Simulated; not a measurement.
# CsH3O2: one candidate structure

Where does CsH3O2 go from the start given, Li3LaBi2 type (P-3m1, No. 164)?

Computed with an electronic-structure code (DFT PBE, scalar-relativistic, plane waves, PAW, unless a step's input says otherwise).

1 further run of the same task is left out (set aside as unsound or not needed).

## 1. The structure to begin with

It takes space group P-3m1 (No. 164, trigonal). The conventional cell has a = 3.842 Å, b = 3.842 Å, c = 6.164 Å, α = 90.00°, β = 90.00°, γ = 120.00°. Around Cs (site symmetry -3m) lie 6 O at 2.72 Å. Around H (site symmetry 3m) lie 4 O at 2.30 to 2.41 Å and 6 H at 2.39 to 2.86 Å and 3 Cs at 3.11 Å. H (site symmetry -3m) has 6 H at 2.39 Å and 6 O at 2.68 Å and 2 Cs at 3.08 Å in its first shell of neighbours. O (site symmetry 3m) has 7 H at 2.30 to 2.68 Å and 3 Cs at 2.72 Å in its first shell of neighbours.

As a file:

```
CELL_PARAMETERS angstrom
3.84178 0.00000 0.00000
-1.92089 3.32708 0.00000
0.00000 0.00000 6.16442
ATOMIC_POSITIONS crystal
Cs 0.00000 0.00000 0.00000
H 0.33333 0.66667 0.64600
H 0.66667 0.33333 0.35400
H 0.00000 0.00000 0.50000
O 0.33333 0.66667 0.25575
O 0.66667 0.33333 0.74425
```

(A quick probe on a coarse mesh, which set the mesh and smearing, is not shown.)

## 3. Rough relaxation on the coarse mesh

input.yaml reads:

```yaml
crystal:
  lattice:
    - [3.8417826355, 0.0, 0.0]
    - [-1.9208913178, 3.3270813582, 0.0]
    - [0.0, 0.0, 6.1644199918]
  atoms:
    - { symbol: Cs, position: [0.0, 0.0, 0.0] }
    - { symbol: H, position: [0.3333333333, 0.6666666667, 0.646] }
    - { symbol: H, position: [0.6666666667, 0.3333333333, 0.354] }
    - { symbol: H, position: [0.0, 0.0, 0.5], spin: -0.5 }
    - { symbol: O, position: [0.3333333333, 0.6666666667, 0.25575], spin: 0.37 }
    - { symbol: O, position: [0.6666666667, 0.3333333333, 0.74425], spin: 0.37 }
basis:
  ecutwfc: 420
kpoints:
  mp_grid: { grid: [6, 6, 4] }
hamiltonian:
  xc: pbe
scf:
  occupations: { method: gaussian, width: 0.1 }
  lower_state_search: "off"
output:
  forces: true
  stress: true
  eigenvalues: true
  populations: true
magnetization:
  spin_polarized: true
relax:
  adjacent_minimum: "off"
  f_tol: 0.04
  max_steps: 70
  cell: { stress_tol: 0.4 }
```

The run is started by

```bash
dft run input.yaml --threads 1 --pin off --max-ram 2560MiB --backend cpu --events-out ev --progress --plain --runs-dir out
```

Further runs follow: full relaxation.

Before running it: what results should come out?

**Answer**, as computed:

Formation energies count from the elements, computed with the same settings in runs not shown here.

| quantity | value |
| --- | --- |
| cell | a = 3.718 Å, b = 3.718 Å, c = 6.202 Å, α = 90.00°, β = 90.00°, γ = 120.00° |
| space group | P-3m1 (No. 164) |
| volume | 12.37 Å³/atom |
| gap on the mesh | none (metal) |
| formation energy from the elements | -0.395 eV/atom |

**Reading.** The space group stayed P-3m1, and from the first guess the volume went from 13.13 to 12.37 Å³/atom. With -0.39 eV/atom it lies under the elements, which doesn't yet make it stable against other compounds of them. A spin-polarised run here lost its starting moments, which speaks against magnetism, though one start doesn't rule it out.

Wall-clock times with 6 atoms in the input: PBE single point, 2.2 s; PBE cell relaxation (2 runs), 26 to 87 s each. They ran on one thread of Intel Xeon Platinum 8259CL (Skylake/Cascade Lake). This isn't a like-for-like benchmark. The hosts were shared, and the program was a development build.
